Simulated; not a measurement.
# LiBH4: from a guess to a relaxed structure, part 3 of 3

Where does this trial cell of LiBH4 go when cell and atoms are let free?

DFT PBE, scalar-relativistic, plane waves, PAW. The steps go on from the part before.

## Step 4: Full relaxation

The end of the coarse run is made exact in the group found at a tolerance of 0.06 Å and reduced to its primitive cell.

Contents of input.yaml:

```yaml
crystal:
  lattice:
    - [-1.9813586083, 2.029841274, 9.0151504974]
    - [1.9813586083, -2.029841274, 9.0151504974]
    - [1.9813586083, 2.029841274, -9.0151504974]
  atoms:
    - { symbol: Li, position: [0.5514327517, 0.5514327517, 0.0] }
    - { symbol: Li, position: [0.8195946772, 0.8195946772, 0.0] }
    - { symbol: B, position: [0.9366384998, 0.4366384998, 0.5] }
    - { symbol: B, position: [0.684824064, 0.184824064, 0.5] }
    - { symbol: H, position: [0.2220103779, 0.4734680555, 0.7485423224] }
    - { symbol: H, position: [0.724925733, 0.4734680555, 0.2514576776] }
    - { symbol: H, position: [0.6368685366, 0.8950639236, 0.258195387] }
    - { symbol: H, position: [0.6368685366, 0.3786731496, 0.741804613] }
    - { symbol: H, position: [0.8997334164, 0.6533817927, 0.7536483763] }
    - { symbol: H, position: [0.8997334164, 0.1460850402, 0.2463516237] }
    - { symbol: H, position: [0.7332324351, 0.9925715134, 0.2593390783] }
    - { symbol: H, position: [0.7332324351, 0.4738933568, 0.7406609217] }
basis:
  ecutwfc: 420
kpoints:
  mp_grid: { grid: [14, 14, 14] }
hamiltonian:
  xc: pbe
scf:
  occupations: { method: gaussian, width: 0.1 }
output:
  forces: true
  stress: true
  eigenvalues: true
  write_density: true
  write_potential: true
  elf: true
  volumetric_format: npy
relax:
  adjacent_minimum: "off"
  f_tol: 0.01
  max_steps: 80
  cell: { stress_tol: 0.05 }
```

Run with:

```console
$ dft run input.yaml --threads 1 --pin off --max-ram 2560MiB --backend cpu --events-out ev --progress --plain --runs-dir out
```

The log of the run:

```text
Warning: RAYON_NUM_THREADS=1 ignored (pool sized by the plan → 1); use --threads N
basis.fft_grid_basis auto: the FFT boxes are laid along the combinations [[1, -1, 0], [0, 1, 0], [0, 1, 1]] of the cell's own vectors, 5.673, 9.451 and 3.963 Å long. The dense box has 40×64×27 points. Along the cell's own vectors, as sized, it would have 64×64×64, 3.79 times as many. Of the 4 symmetry operations that the crystal satisfies within crystal.symmetry.tolerance (time reversal apart; of a slab, those that keep its plane) the dense box along the cell's own vectors carries 4, and the one as laid loses 3 of those. basis.fft_grid_basis: typed keeps the cell's own vectors: state it where this run's energies or levels are differenced outside the engine with another run's, or held beside a run that keeps those vectors. Those combinations have planes normal to reciprocal vector 3, as the cell's own vectors have. Each planar average written beside output.write_density, output.write_potential has a row for each plane of the box: 27. The volumetric files lie along those combinations, not along the cell's own vectors: a cube or XSF file states them, and fields.json those of NumPy files.
Engine: dft, aarch64-unknown-linux-gnu
Pseudopotentials: kind: paw
Pseudopotential: Li, paw, valence charge 3, recommended cutoff 420 eV (normal), Li.paw
Pseudopotential: B, paw, valence charge 3, recommended cutoff 420 eV (normal), B.paw
Pseudopotential: H, paw, valence charge 1, recommended cutoff 420 eV (normal), H.paw
Functional definition: PBE
  parameter kappa = 0.804
  parameter beta = 0.06672455060314922
  exchange = pbe_x(kappa = kappa, mu = beta*pi^2/3)
  correlation = pbe_c(beta = beta)
Crystal: 12 atoms, lattice volume = 145.030 Å³
Basis set: ecut = 420 eV, 2867 PW (Γ), FFT grids on a1−a2, a2, a2+a3, exchange–correlation on 80×128×54 points (8 copies of the dense FFT grid, shifted against one another)
Bands: 22, of which v1, the nominal top of the filled ones, is band 10 counted from 1 (9 counted from 0)
Symmetry: 4 space group operations
Space group: Imm2 (ITA 44), of the structure as read, at distance tolerance 5.3e-5 Å
k-points: 428 of 2744 (time reversal used)
Non-local potential: Li, projectors of the file, l = 0: 3, l = 1: 2, l = 2: 1
Non-local potential: B, projectors of the file, l = 0: 2, l = 1: 2, l = 2: 1
Non-local potential: H, projectors of the file, l = 0: 2, l = 1: 1
PAW form: soft (Blöchl's): semilocal exchange-correlation on the pseudo side does not see the compensation charge
PAW one-centre angular grid: Li, 110 points (default); XC on 64 Gauss nodes
PAW one-centre angular grid: B, 110 points (default); XC on 64 Gauss nodes
PAW one-centre angular grid: H, 110 points (default); XC on 64 Gauss nodes
Initial density: superposition of atomic densities (neutral atoms: chi_scale 0, normalization atom), corrected by the library's trained network
Initial wavefunctions: pseudopotential atomic-orbital guess
Functional: x = pbe(κ = 0.804, μ = 0.2195149727645171), c = pbe(β = 0.06672455060314922)
SCF iter   1: F=—  HF=-846.623709 eV  |F-HF|=—  |Δ(HF+E_count)|=         —  Δρ=8.20e-3  dr2=1.72e-1  ethr=1.77e-3  ⟨swp⟩=6.0  Hψ=53480  notcnv=0  defer=232
preconditioner: auto → LDOS  [metal: Δε(μ)=0.026 eV  Ē_g=10.831 eV  σ=0.100 eV  W_gap=0.15  n_scr=20 (ndim 8)  ℏωp=12.3 eV  f_vac=0.126  D(μ)=1.82/eV (n_scr^D=4)  β→1.0]
SCF iter   2: F=—  HF=-846.585105 eV  |F-HF|=—  |Δ(HF+E_count)|=   3.86e-2  Δρ=4.41e-3  dr2=4.48e-2  ethr=8.60e-4  ⟨swp⟩=3.1  Hψ=18850  notcnv=0  defer=2548
SCF iter   3: F=—  HF=-846.582361 eV  |F-HF|=—  |Δ(HF+E_count)|=   2.74e-3  Δρ=2.61e-3  dr2=1.72e-2  ethr=2.24e-4  ⟨swp⟩=2.0  Hψ=13486  notcnv=0  defer=2552
SCF iter   4: F=—  HF=-846.578144 eV  |F-HF|=—  |Δ(HF+E_count)|=   4.22e-3  Δρ=6.63e-4  dr2=1.07e-3  ethr=8.59e-5  ⟨swp⟩=2.0  Hψ=13032  notcnv=0  defer=2521
SCF iter   5: F=—  HF=-846.578090 eV  |F-HF|=—  |Δ(HF+E_count)|=   5.33e-5  Δρ=2.16e-4  dr2=1.44e-4  ethr=5.37e-6  ⟨swp⟩=2.7  Hψ=10246  notcnv=0  defer=2521
SCF iter   6: F=—  HF=-846.578087 eV  |F-HF|=—  |Δ(HF+E_count)|=   3.28e-6  Δρ=4.58e-5  dr2=8.00e-6  ethr=7.18e-7  ⟨swp⟩=2.7  Hψ=10271  notcnv=0  defer=2521
SCF iter   7: F=—  HF=-846.578130 eV  |F-HF|=—  |Δ(HF+E_count)|=   4.30e-5  Δρ=1.17e-5  dr2=3.30e-7  ethr=4.00e-8  ⟨swp⟩=2.4  Hψ=10008  notcnv=0  defer=2521
SCF iter   8: F=-846.578130 eV  HF=-846.578130 eV  |F-HF|=8.19e-9  |Δ(HF+E_count)|=   2.22e-7  Δρ=2.42e-6  dr2=7.17e-9  ethr=5.00e-10  ⟨swp⟩=14.4  Hψ=67232  notcnv=0
SCF 1 converged in 8 iterations: F = -846.578130 eV  dr2 = 7.17e-9
relax step   1: F+E_penalty+E_count = -846.57813019 eV  Δ(F+E_penalty+E_count) = +0.000e0 eV  max|allowed force component| = 1.173e-1 eV/Å  Δτ_max = 0.0000 Å  P = +0.269 GPa  Ω = 145.030 Å³  (8 SCF iters, dr2 threshold 1.00e-7 eV, accepted)
Crystal: 12 atoms, lattice volume = 145.858 Å³
Initial density: handed on by an earlier stage of this run
Initial wavefunctions: those handed on with the density
iter 1 solved again at ethr=1.46e-5 eV; its pass at ethr=3.10e-3 eV (dr2=2.91e-3 eV) is discarded
SCF iter   1: F=—  HF=-846.581230 eV  |F-HF|=—  |Δ(HF+E_count)|=         —  Δρ=1.24e-3  dr2=2.94e-3  ethr=1.46e-5  ⟨swp⟩=2.8  Hψ=43935  notcnv=0
preconditioner: auto → LDOS  [metal: Δε(μ)=0.018 eV  Ē_g=10.916 eV  σ=0.100 eV  W_gap=0.10  n_scr=20 (ndim 8)  ℏωp=12.3 eV  f_vac=0.130  D(μ)=1.26/eV (n_scr^D=2)  β→1.0]
SCF iter   2: F=—  HF=-846.580572 eV  |F-HF|=—  |Δ(HF+E_count)|=   6.58e-4  Δρ=4.58e-4  dr2=3.28e-4  ethr=1.46e-5  ⟨swp⟩=2.0  Hψ=12579  notcnv=0
SCF iter   3: F=—  HF=-846.580582 eV  |F-HF|=—  |Δ(HF+E_count)|=   1.09e-5  Δρ=1.20e-4  dr2=3.68e-5  ethr=1.64e-6  ⟨swp⟩=2.1  Hψ=12155  notcnv=0
SCF iter   4: F=—  HF=-846.580581 eV  |F-HF|=—  |Δ(HF+E_count)|=   1.73e-6  Δρ=6.66e-5  dr2=1.18e-5  ethr=1.84e-7  ⟨swp⟩=2.0  Hψ=11567  notcnv=0
SCF iter   5: F=-846.580579 eV  HF=-846.580579 eV  |F-HF|=1.17e-7  |Δ(HF+E_count)|=   1.94e-6  Δρ=1.65e-5  dr2=5.27e-7  ethr=4.30e-9  ⟨swp⟩=8.9  Hψ=62616  notcnv=0
SCF 2 converged in 5 iterations: F = -846.580579 eV  dr2 = 5.27e-7
relax step   2: F+E_penalty+E_count = -846.58057891 eV  Δ(F+E_penalty+E_count) = -2.449e-3 eV  max|allowed force component| = 4.645e-2 eV/Å  Δτ_max = 0.0117 Å  P = +0.150 GPa  Ω = 145.858 Å³  energy of the carried Pulay correction = -6.889e-4 eV  (5 SCF iters, dr2 threshold 8.60e-7 eV, accepted)
Crystal: 12 atoms, lattice volume = 146.880 Å³
Basis set: ecut = 420 eV, 2891 PW (Γ), FFT grids on a1−a2, a2, a2+a3, exchange–correlation on 80×128×54 points (8 copies of the dense FFT grid, shifted against one another)
iter 1 solved again at ethr=9.12e-6 eV; its pass at ethr=3.10e-3 eV (dr2=1.82e-3 eV) is discarded
SCF iter   1: F=—  HF=-846.581168 eV  |F-HF|=—  |Δ(HF+E_count)|=         —  Δρ=9.10e-4  dr2=1.84e-3  ethr=9.12e-6  ⟨swp⟩=3.0  Hψ=44316  notcnv=0
preconditioner: auto → LDOS  [metal: Δε(μ)=0.015 eV  Ē_g=10.893 eV  σ=0.100 eV  W_gap=0.08  n_scr=20 (ndim 8)  ℏωp=12.3 eV  f_vac=0.136  D(μ)=1.24/eV (n_scr^D=2)  β→1.0]
SCF iter   2: F=—  HF=-846.580760 eV  |F-HF|=—  |Δ(HF+E_count)|=   4.08e-4  Δρ=4.12e-4  dr2=3.20e-4  ethr=9.12e-6  ⟨swp⟩=2.0  Hψ=12692  notcnv=0
SCF iter   3: F=—  HF=-846.580711 eV  |F-HF|=—  |Δ(HF+E_count)|=   4.93e-5  Δρ=1.26e-4  dr2=4.12e-5  ethr=1.60e-6  ⟨swp⟩=2.1  Hψ=12028  notcnv=0
SCF iter   4: F=—  HF=-846.580748 eV  |F-HF|=—  |Δ(HF+E_count)|=   3.65e-5  Δρ=4.98e-5  dr2=6.58e-6  ethr=2.06e-7  ⟨swp⟩=2.0  Hψ=11574  notcnv=0
SCF iter   5: F=—  HF=-846.580748 eV  |F-HF|=—  |Δ(HF+E_count)|=   4.35e-7  Δρ=1.61e-5  dr2=5.76e-7  ethr=3.29e-8  ⟨swp⟩=2.5  Hψ=12831  notcnv=0
SCF iter   6: F=-846.580748 eV  HF=-846.580748 eV  |F-HF|=3.12e-8  |Δ(HF+E_count)|=   2.71e-7  Δρ=4.90e-6  dr2=7.66e-8  ethr=7.01e-10  ⟨swp⟩=10.4  Hψ=58241  notcnv=0
SCF 3 converged in 6 iterations: F = -846.580748 eV  dr2 = 7.66e-8
relax step   3: F+E_penalty+E_count = -846.58074824 eV  Δ(F+E_penalty+E_count) = -1.693e-4 eV  max|allowed force component| = 1.245e-2 eV/Å  Δτ_max = 0.0065 Å  P = +0.017 GPa  Ω = 146.880 Å³  energy of the carried Pulay correction = -1.533e-3 eV  (6 SCF iters, dr2 threshold 1.40e-7 eV, accepted)
[... 12 lines left out ...]
relax step   4: F+E_penalty+E_count = -846.58057421 eV  Δ(F+E_penalty+E_count) = +1.740e-4 eV  max|allowed force component| = 1.026e-2 eV/Å  Δτ_max = 0.0039 Å  P = -0.008 GPa  Ω = 147.306 Å³  energy of the carried Pulay correction = -1.884e-3 eV  (7 SCF iters, dr2 threshold 1.34e-8 eV, accepted)
[... 10 lines left out ...]
relax step   5: F+E_penalty+E_count = -846.58041171 eV  Δ(F+E_penalty+E_count) = +1.625e-4 eV  max|allowed force component| = 2.435e-2 eV/Å  Δτ_max = 0.0034 Å  P = +0.005 GPa  Ω = 147.548 Å³  energy of the carried Pulay correction = -2.082e-3 eV  (6 SCF iters, dr2 threshold 6.58e-9 eV, accepted)
[... 9 lines left out ...]
relax step   6: F+E_penalty+E_count = -846.58041757 eV  Δ(F+E_penalty+E_count) = -5.863e-6 eV  max|allowed force component| = 4.868e-4 eV/Å  Δτ_max = 0.0020 Å  P = -0.000 GPa  Ω = 147.577 Å³  energy of the carried Pulay correction = -2.106e-3 eV  (4 SCF iters, dr2 threshold 3.71e-8 eV, accepted)
Initial wavefunctions: pseudopotential atomic-orbital guess (no wavefunctions were taken with the density)
iter 1 solved again at ethr=2.34e-7 eV; its pass at ethr=3.10e-3 eV (dr2=4.67e-5 eV) is discarded
SCF iter   1: F=—  HF=-846.579454 eV  |F-HF|=—  |Δ(HF+E_count)|=         —  Δρ=1.53e-4  dr2=1.53e-6  ethr=2.34e-7  ⟨swp⟩=2.5  Hψ=73118  notcnv=0
preconditioner: auto → LDOS  [metal: Δε(μ)=0.000 eV  Ē_g=10.900 eV  σ=0.100 eV  W_gap=0.00  n_scr=20 (ndim 8)  ℏωp=12.2 eV  f_vac=0.133  D(μ)=1.31/eV (n_scr^D=2)  β→1.0]
SCF iter   2: F=—  HF=-846.582843 eV  |F-HF|=—  |Δ(HF+E_count)|=   3.39e-3  Δρ=1.16e-5  dr2=4.27e-7  ethr=7.63e-9  ⟨swp⟩=2.2  Hψ=12956  notcnv=0
SCF iter   3: F=—  HF=-846.582842 eV  |F-HF|=—  |Δ(HF+E_count)|=   7.45e-7  Δρ=6.02e-6  dr2=7.62e-8  ethr=2.14e-9  ⟨swp⟩=2.1  Hψ=12102  notcnv=0
SCF iter   4: F=—  HF=-846.582843 eV  |F-HF|=—  |Δ(HF+E_count)|=   7.41e-7  Δρ=3.43e-6  dr2=2.63e-8  ethr=3.81e-10  ⟨swp⟩=2.0  Hψ=12269  notcnv=0
SCF iter   5: F=—  HF=-846.582843 eV  |F-HF|=—  |Δ(HF+E_count)|=   2.44e-7  Δρ=1.45e-6  dr2=6.64e-9  ethr=1.31e-10  ⟨swp⟩=2.2  Hψ=11128  notcnv=0
SCF iter   6: F=—  HF=-846.582843 eV  |F-HF|=—  |Δ(HF+E_count)|=   4.38e-8  Δρ=3.98e-7  dr2=3.89e-10  ethr=3.32e-11  ⟨swp⟩=2.4  Hψ=12095  notcnv=0
SCF iter   7: F=-846.582843 eV  HF=-846.582843 eV  |F-HF|=1.08e-11  |Δ(HF+E_count)|=   2.76e-9  Δρ=1.16e-7  dr2=4.07e-11  ethr=1.00e-12  ⟨swp⟩=6.2  Hψ=30041  notcnv=0
SCF 7 converged in 7 iterations: F = -846.582843 eV  dr2 = 4.07e-11
relax step   7: F+E_penalty+E_count = -846.58284335 eV  Δ(F+E_penalty+E_count) = -2.426e-3 eV  max|allowed force component| = 5.520e-4 eV/Å  Δτ_max = 0.0000 Å  P = +0.013 GPa  Ω = 147.577 Å³  stress off target by 3.41e-2 GPa  SCF on the basis re-selected at this cell (its energy is not comparable with the rows above)  (7 SCF iters)
basis re-selected at this cell: Δ(F+E_penalty+E_count) = -2.426e-3 eV, ΔP = +0.013 GPa vs the last step (what re-selecting the basis moved, of the pressure what is left beyond the Pulay correction that the steps carried, after the strain that the cell walked since its last selection, with what the two solves' SCF thresholds leave and, on support functions, any second-order correction that the steps lacked; it is no measure of the basis error at this ecutwfc). This SCF's stress stands 3.41e-2 GPa from its target on what of the cell is left free (relax.cell.stress_tol is 5.00e-2 GPa) and its largest allowed force component is 5.52e-4 eV/Å (relax.f_tol is 1.00e-2 eV/Å): within both
SCF converged after 7 iterations
Free energy (F): -846.582843 eV
Harris-Foulkes:  -846.582843 eV  (|F-HF|=1.08e-11)
Internal energy: -846.576304 eV  (E = F + TS)
E sigma→0 (E₀):  -846.579574 eV
Entropy (-TS):   -0.006539 eV (-0.545 meV/atom)
Fermi energy:    0.017301 eV
--- Per-component energies (eV) ---
  E_band       = -280.328816
  E_kinetic    = 249.143222
  E_local      = -706.587072  (includes V_loc(G=0)·N_el)
  E_nonlocal   = -30.569440
  E_hartree    = 218.891940
  E_xc         = -155.664637
  E_vxc        = -193.782499  (∫ρ·V_xc dr)
  E_paw        = -203.665406  (= ΣΔE_a)
  E_vpaw       = -36.306450  (= ΣTr[D̂ρ^β])
  E_aug_tail   = -0.010476  (compensation charges beyond the density's cutoff)
  E_ewald      = -218.114434
  E_smearing   = -0.006539  (= −TS)
  E_closure    = -0.000000  (closes the sum)
  Σ components = -846.582843   (vs F -846.582843, Δ=0.00e0)
--- Forces (eV/Å), atoms counted from 1 ---
  atom   1  Li     0.00000000     0.00000000     0.00022463
  atom   2  Li     0.00000000     0.00000000    -0.00005710
  atom   3  B      0.00000000     0.00000000     0.00021171
  atom   4  B     -0.00000000     0.00000000     0.00045911
  atom   5  H      0.00000000    -0.00055204     0.00017385
  atom   6  H      0.00000000     0.00055204     0.00017385
  atom   7  H     -0.00009160     0.00000000    -0.00021693
  atom   8  H      0.00009160     0.00000000    -0.00021693
  atom   9  H     -0.00004411     0.00000000    -0.00007510
  atom  10  H      0.00004411     0.00000000    -0.00007510
  atom  11  H      0.00033481     0.00000000    -0.00030460
  atom  12  H     -0.00033481     0.00000000    -0.00030460
  max |Σ_I F_I| component: 7.24e-6 eV/Å
--- Stress (GPa, compression-positive) ---
        0.003915      -0.000000       0.000000
       -0.000000       0.034141      -0.000000
        0.000000      -0.000000       0.001181
  P = ⅓ Tr σ = 0.0131 GPa (0.131 kbar)
--- Band table (eV; the first three rows and the last of 428) ---
  k-point 0: bands = ["-47.2970", "-47.2508", "-10.2129", "-9.9780", "-6.1499", "-5.1273", "-5.0436", "-3.9052", "-3.6338", "1.0949", "1.1178", "1.6962", "3.3145", "3.6394", "4.8234", "5.2027", "5.6865", "5.8902", "6.0105", "6.5389", "6.5743", "8.4368"]
  k-point 1: bands = ["-47.2970", "-47.2508", "-10.1753", "-9.9388", "-6.1111", "-5.1443", "-5.1224", "-3.9696", "-3.7059", "0.9021", "0.9296", "1.8381", "3.3730", "3.7796", "4.8474", "5.3555", "5.6577", "5.7864", "6.1152", "6.4586", "6.9319", "8.3852"]
  k-point 2: bands = ["-47.2969", "-47.2508", "-10.0657", "-9.8254", "-5.9988", "-5.3956", "-5.1415", "-4.1725", "-3.8541", "0.4012", "0.6167", "2.1255", "3.3842", "4.1541", "4.8743", "5.3605", "5.7259", "5.9345", "6.2066", "6.6995", "7.6145", "8.2632"]
  k-point 427: bands = ["-47.2970", "-47.2508", "-10.1933", "-10.0022", "-6.0886", "-5.2007", "-5.0460", "-3.9055", "-3.6269", "1.0757", "1.1053", "1.9859", "2.6617", "4.4046", "4.5576", "5.0182", "5.3449", "5.6146", "6.9378", "7.2458", "7.2634", "7.2893"]
--- Relaxed structure (6 steps of the walk, 6 accepted, 1 SCFs on fresh bases) ---
  F+E_penalty+E_count = -846.58284335 eV   max|allowed force component| = 5.520e-4 eV/Å   (the final SCF, on the basis selected at the relaxed cell)
  cell:  # Å, volume = 147.5772 Å³
    - [-1.9837554690651802, 2.06569733604394, 9.003355646671618]
    - [1.9837554690651802, -2.06569733604394, 9.003355646671618]
    - [1.9837554690651802, 2.06569733604394, -9.003355646671618]
  atoms:
    - { symbol: Li, position: [0.5508892632143656, 0.5508892632143656, 1.7586552132912232e-20] }
    - { symbol: Li, position: [0.819641850017558, 0.819641850017558, 1.7586552132912232e-20] }
    - { symbol: B, position: [0.9368274891735524, 0.4368274891735525, 0.5] }
    - { symbol: B, position: [0.6846563024407758, 0.18465630244077588, 0.5] }
    - { symbol: H, position: [0.21806574419004965, 0.47390522776164906, 0.7441605164284004] }
    - { symbol: H, position: [0.7297447113332485, 0.47390522776164906, 0.25583948357159947] }
    - { symbol: H, position: [0.6360010719683902, 0.8942645491065424, 0.2582634771381522] }
    - { symbol: H, position: [0.63600107196839, 0.37773759483023783, 0.7417365228618478] }
    - { symbol: H, position: [0.8999811989451256, 0.6535972345153342, 0.7536160355702085] }
    - { symbol: H, position: [0.8999811989451256, 0.14636516337491717, 0.2463839644297915] }
    - { symbol: H, position: [0.7336524888517093, 0.9925206868929699, 0.2588681980412606] }
    - { symbol: H, position: [0.7336524888517091, 0.4747842908104484, 0.7411318019587392] }
```

Run time: 18 min. Hardware: 1 thread of Arm Neoverse V1, shared host; peak memory 1.4 GiB.

The steps of the relaxation:

```csv
step,E - E(step 1) (eV/cell),largest force component (eV/Å),pressure (GPa),volume (Å³)
1,0.0000,0.1173,0.27,145.03
2,-0.0024,0.0465,0.15,145.86
3,-0.0026,0.0124,0.02,146.88
4,-0.0024,0.0103,-0.01,147.31
5,-0.0023,0.0244,0.01,147.55
6,-0.0023,0.0005,0.00,147.58
7,-0.0047,0.0006,0.01,147.58
```

Step 1 is the start. Step 7 repeats the geometry before it on a plane-wave basis chosen anew for that cell, so its energy need not be comparable with the rows above.

Lengths and angles in the start's conventional setting:

|  | before | after | change |
| --- | --- | --- | --- |
| a (Å) | 3.963 | 3.968 | +0.1 % |
| b (Å) | 4.060 | 4.131 | +1.8 % |
| c (Å) | 18.030 | 18.007 | -0.1 % |
| volume (Å³/atom) | 12.09 | 12.30 | +1.8 % |
| shortest distance (Å) | 1.205 | 1.205 | 0.0 % |
| space group (0.01 Å) | Imm2 | Imm2 | same |

Forces and stress were held to the start's 4 operations: a distortion of lower symmetry was not tested.

The maps below are laid out on this run's own conventional cell (a, b, c = 3.968, 4.131, 18.007 Å).

Density in a lattice plane of the grid's cell (edges 3.97 and 18.01 Å, at 0.000 of the third edge), which holds Li and B and H.

Ten even steps from '0' (0.00 e/Å³) to '9' (8.77 e/Å³):
```
000000
000000
000000
000000
000000
000000
000000
000000
000000
000000
900000
000000
001010
000000
000000
400000
000000
011011
000000
000000
```
Columns run along the first of these edges and rows up along the second, over one cell in 6 and 20 even steps from the bottom left corner. Atoms in the plane (fractional): Li at (0.00, 0.45), Li at (0.00, 0.18), B at (0.50, 0.06), B at (0.50, 0.32), H at (0.74, 0.36), H at (0.26, 0.36), H at (0.25, 0.10), H at (0.75, 0.10), H at (0.74, 0.27), H at (0.26, 0.27).

ELF in the same plane.

Ten even steps from ' ' (0.00) to '@' (1.00):
```
            
            
..          
::..      ..
            
            
            
            
            
            
@@::      ::
  ##@@::@@##
..@@@@**@@@@
  ++%%..%%++
--@@@@==@@@@
%%  ..  ..  
--..##::##..
..@@@@==@@@@
  ++==  ==++
    ::==::  
```
Columns run along the first of these edges and rows up along the second, over one cell in 6 and 20 even steps from the bottom left corner. Atoms in the plane (fractional): Li at (0.00, 0.45), Li at (0.00, 0.18), B at (0.50, 0.06), B at (0.50, 0.32), H at (0.74, 0.36), H at (0.26, 0.36), H at (0.25, 0.10), H at (0.75, 0.10), H at (0.74, 0.27), H at (0.26, 0.27).

Both are smooth fields of the valence electrons: close to the nuclei they are not physical.

The highest ELF values outside the cores: 1.00 at H.

## Step 5: What came out

This closing draws on all 3 parts. Changes of volume or cell count from the first structure of part 1.

| quantity | value |
| --- | --- |
| symmetry at the end (tolerance 0.05 Å) | space group Imm2 (No. 44) |
| conventional cell | a = 3.968 Å, b = 4.131 Å, c = 18.007 Å, α = 90.00°, β = 90.00°, γ = 90.00° |
| volume | 12.30 Å³/atom |
| energy over the elements (uncorrected; H, N, O, F and Cl as molecules) | +0.13 eV/atom |
| gap on the mesh | none (metal) |

**Reading.** The space group Imm2 (No. 44) is kept, and the volume per atom grows by 45.8 % from the first guess. With a positive formation energy it can't be a ground state. No finished test with a distortion of lower symmetry is shown, so the end may be a saddle point. Where forces pass 15 eV/Å atoms stand far too close, the PAW spheres overlap strongly and those numbers are rough.
